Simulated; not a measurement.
# Li3Ga2Sb: one candidate of a structure search, part 3 of 3

Aim: relax a trial structure of Li3Ga2Sb and see where it ends.

DFT PBE, scalar-relativistic, plane waves, PAW.

### 4 Changing settings: mp_grid.grid [10, 10, 3], occupations.method fermi_dirac, occupations.width 0.2

input.yaml

```yaml
crystal:
  lattice:
    - [3.1274660741, 0.0, 0.0]
    - [0.0, 3.1274660741, 0.0]
    - [0.0, 0.0, 10.9881641807]
  atoms:
    - { symbol: Li, position: [0.5, 0.5, 0.8035850084] }
    - { symbol: Li, position: [0.5, 0.5, 0.5] }
    - { symbol: Li, position: [0.5, 0.5, 0.1964149916] }
    - { symbol: Ga, position: [0.0, 0.0, 0.6415943276] }
    - { symbol: Ga, position: [0.0, 0.0, 0.3584056724] }
    - { symbol: Sb, position: [0.0, 0.0, 0.0] }
basis:
  ecutwfc: 420
kpoints:
  mp_grid: { grid: [10, 10, 3] }
hamiltonian:
  xc: pbe
scf:
  occupations: { method: fermi_dirac, width: 0.2 }
output:
  forces: true
  eigenvalues: true
  stress: true
```

Run with:

```bash
dft run input.yaml --threads 1 --pin off --max-ram 2048MiB --backend cpu --events-out ev --progress --plain --runs-dir out
```

The program printed (excerpt; [...] marks lines left out):

```text
Warning: RAYON_NUM_THREADS=1 ignored (pool sized by the plan → 1); use --threads N
band count auto-derived: 32 (N_el = 50.0; filled up to band 25; 31 by the electrons, moments and atoms)
[...]
Pseudopotentials: kind: paw
Pseudopotential: Li, paw, valence charge 3, recommended cutoff 420 eV (normal), Li.paw
Pseudopotential: Ga, paw, valence charge 13, recommended cutoff 420 eV (normal), Ga.paw
[...]
  atom   3  Li     0.00000000     0.00000000    -0.09888982
  atom   4  Ga     0.00000000     0.00000000    -0.14047484
  atom   5  Ga     0.00000000     0.00000000     0.14047484
  atom   6  Sb    -0.00000000    -0.00000000     0.00000000
[...]
--- Stress (GPa, compression-positive) ---
        1.181009       0.000000       0.000000
        0.000000       1.181009       0.000000
        0.000000       0.000000      -1.735599
  P = ⅓ Tr σ = 0.2088 GPa (2.088 kbar)
--- Band table (eV; the first three rows and the last of 42) ---
[...]
```

Wall time 11 s (1 thread of Arm Neoverse V1, shared host); peak memory 0.42 GiB.

| run | ending | energy change | pressure (GPa) | gap (eV) | force (eV/Å) | cycles | time |
| --- | --- | --- | --- | --- | --- | --- | --- |
| step 3 | converged | 0 | 0.0 | 0.00 | 0.01 | - | 4.1 min |
| variant | converged | +0.6 meV/atom (σ→0) | 0.2 | 0.00 | 0.14 | 8 | 11 s |

Changing the k-point mesh and smearing moves the energy by +0.6 meV/atom (σ→0 values), and the largest force goes from 0.01 to 0.14 eV/Å. More than one kind of setting changed, and this run alone doesn't tell their shares apart.

### 5 Relaxation repeated from the relaxed cell

input.yaml

```yaml
crystal:
  lattice:
    - [3.1274660741, 0.0, 0.0]
    - [0.0, 3.1274660741, 0.0]
    - [0.0, 0.0, 10.9881641807]
  atoms:
    - { symbol: Li, position: [0.5, 0.5, 0.8035850084] }
    - { symbol: Li, position: [0.5, 0.5, 0.5] }
    - { symbol: Li, position: [0.5, 0.5, 0.1964149916] }
    - { symbol: Ga, position: [0.0, 0.0, 0.6415943276] }
    - { symbol: Ga, position: [0.0, 0.0, 0.3584056724] }
    - { symbol: Sb, position: [0.0, 0.0, 0.0] }
basis:
  ecutwfc: 420
kpoints:
  mp_grid: { grid: [12, 12, 4] }
hamiltonian:
  xc: pbe
scf:
  occupations: { method: gaussian, width: 0.1 }
output:
  forces: true
  stress: true
  eigenvalues: true
  write_density: true
  write_potential: true
  elf: true
  volumetric_format: npy
relax:
  adjacent_minimum: "off"
  f_tol: 0.01
  max_steps: 80
  cell: { stress_tol: 0.05 }
```

Run with:

```bash
dft run input.yaml --threads 1 --pin off --max-ram 2048MiB --backend cpu --events-out ev --progress --plain --runs-dir out
```

The program printed (excerpt; [...] marks lines left out):

```text
Warning: RAYON_NUM_THREADS=1 ignored (pool sized by the plan → 1); use --threads N
[...]
[... 5 set-up lines as earlier in the session ...]
[...]
Crystal: 6 atoms, lattice volume = 107.476 Å³
[...]
  cell:  # Å, volume = 107.4757 Å³
    - [3.1274660741, 0.0, 0.0]
    - [0.0, 3.1274660741, 0.0]
    - [0.0, 0.0, 10.9881641807]
  atoms:
    - { symbol: Li, position: [0.5, 0.5, 0.8035850084] }
    - { symbol: Li, position: [0.5, 0.5, 0.5] }
    - { symbol: Li, position: [0.5, 0.5, 0.19641499160000003] }
    - { symbol: Ga, position: [0.0, 0.0, 0.6415943276] }
    - { symbol: Ga, position: [0.0, 0.0, 0.3584056724] }
    - { symbol: Sb, position: [0.0, 0.0, 0.0] }
```

It took 41 s on 1 thread of Arm Neoverse V1, shared host; peak memory 0.52 GiB.

Step by step:

| step | energy from step 1 (eV/cell) | largest force component (eV/Å) | pressure (GPa) | volume (Å³) |
| --- | --- | --- | --- | --- |
| 1 | 0.0000 | 0.0058 | -0.01 | 107.48 |
| 2 | 0.0000 | 0.0058 | -0.01 | 107.48 |

Step 1 is the start. Step 2 repeats the geometry before it on a plane-wave basis chosen anew for that cell, so its energy need not be comparable with the rows above.

|  | before | after | change |
| --- | --- | --- | --- |
| a (Å) | 3.127 | 3.127 | 0.0 % |
| b (Å) | 3.127 | 3.127 | 0.0 % |
| c (Å) | 10.988 | 10.988 | 0.0 % |
| volume (Å³/atom) | 17.91 | 17.91 | 0.0 % |
| shortest distance (Å) | 2.704 | 2.704 | 0.0 % |
| space group (0.01 Å) | P4/mmm | P4/mmm | same |

Forces and stress were held to the start's 16 operations: a distortion of lower symmetry was not tested.

Density in a lattice plane of the grid's cell (edges 3.13 and 10.99 Å, at 0.000 of the third edge), which holds Ga and Sb.

Ten even steps from ' ' (0.06 e/Å³) to '@' (43.70 e/Å³):
```
..          
            
            
            
            
            
@@          
..          
            
            
            
..          
@@          
            
            
            
            
            
..          
++..      ..
```
Columns run along the first of these edges and rows up along the second, over one cell in 6 and 20 even steps from the bottom left corner. Atoms in the plane (fractional): Ga at (0.00, 0.64), Ga at (0.00, 0.36), Sb at (0.00, 0.00).

ELF in the same plane.

Ten even steps from ' ' (0.00) to '@' (0.56):
```
..++%%##%%++
%%@@@@**@@@@
@@%%++--++%%
++++==--==++
**%%%%**%%%%
--++##%%##++
==::**%%**::
..==**##**==
++**##**##**
@@@@##++##@@
++**##**##**
..==**##**==
==::**%%**::
--++##%%##++
**%%%%**%%%%
++++==--==++
@@%%++--++%%
%%@@@@**@@@@
..++%%##%%++
  ..**##**..
```
Columns run along the first of these edges and rows up along the second, over one cell in 6 and 20 even steps from the bottom left corner. Atoms in the plane (fractional): Ga at (0.00, 0.64), Ga at (0.00, 0.36), Sb at (0.00, 0.00).

Both are smooth fields of the valence electrons: close to the nuclei they are not physical.

The highest ELF values outside the cores: 0.67 beside Sb, off the lines to its neighbours, 1.4 Å from Sb; 0.53 on the Ga–Ga line, 1.5 Å from Ga; 0.51 on the Ga–Li line, 1.4 Å from Ga.

### 6 Changed: xc_grid 4, dispersion d3bjatm

input.yaml, as its differences from that of step 5:

```diff
@@ -14,2 +14,3 @@
   ecutwfc: 420
+  xc_grid: 4
 kpoints:
@@ -18,2 +19,3 @@
   xc: pbe
+  dispersion: d3bjatm
 scf:
@@ -22,12 +24,3 @@
   forces: true
+  eigenvalues: true
   stress: true
-  eigenvalues: true
-  write_density: true
-  write_potential: true
-  elf: true
-  volumetric_format: npy
-relax:
-  adjacent_minimum: "off"
-  f_tol: 0.01
-  max_steps: 80
-  cell: { stress_tol: 0.05 }
```

Run with:

```bash
dft run input.yaml --threads 1 --pin off --max-ram 2048MiB --backend cpu --events-out ev --progress --plain --runs-dir out
```

The program printed (excerpt; [...] marks lines left out):

```text
Warning: RAYON_NUM_THREADS=1 ignored (pool sized by the plan → 1); use --threads N
[...]
[... 5 set-up lines as earlier in the session ...]
[...]
Crystal: 6 atoms, lattice volume = 107.476 Å³
[...]
  atom   3  Li     0.00000000     0.00000000     0.00034390
  atom   4  Ga     0.00000000     0.00000000     0.00336444
  atom   5  Ga     0.00000000     0.00000000    -0.00336444
  atom   6  Sb     0.00000000     0.00000000     0.00000000
[...]
--- Stress (GPa, compression-positive) ---
       -2.426813       0.000000       0.000000
        0.000000      -2.426813       0.000000
        0.000000       0.000000      -2.445378
  P = ⅓ Tr σ = -2.4330 GPa (-24.330 kbar)
--- Band table (eV; the first three rows and the last of 84) ---
[...]
```

Wall time 19 s (1 thread of Arm Neoverse V1, shared host); peak memory 0.61 GiB.

| run | ending | energy change | pressure (GPa) | gap (eV) | force (eV/Å) | cycles | time |
| --- | --- | --- | --- | --- | --- | --- | --- |
| step 5 | converged | 0 | 0.0 | 0.00 | 0.01 | - | 41 s |
| variant | converged | -282.8 meV/atom (offset of the dispersion model) | -2.4 | 0.00 | 0.00 | 9 | 19 s |

Changing the numerical grids and dispersion term moves the energy by -282.8 meV/atom, and the pressure goes from 0.0 to -2.4 GPa.

### 7 What came out

This closing draws on all 3 parts. Changes of volume or cell count from the first structure of part 1.

| quantity | value |
| --- | --- |
| symmetry at the end (tolerance 0.05 Å) | space group P4/mmm (No. 123) |
| conventional cell | a = 3.127 Å, b = 3.127 Å, c = 10.988 Å, α = 90.00°, β = 90.00°, γ = 90.00° |
| volume | 17.91 Å³/atom |
| energy over the elements | -0.29 eV/atom |
| gap on the mesh | none (metal) |

The space group P4/mmm (No. 123) is kept, and the volume per atom shrinks by 15.1 % from the first guess. It lies below the elements, which doesn't yet make it stable: competing phases were not computed in this session. No finished test with a distortion of lower symmetry is shown, so the end may be a saddle point. Spin-orbit coupling is left out for Sb.
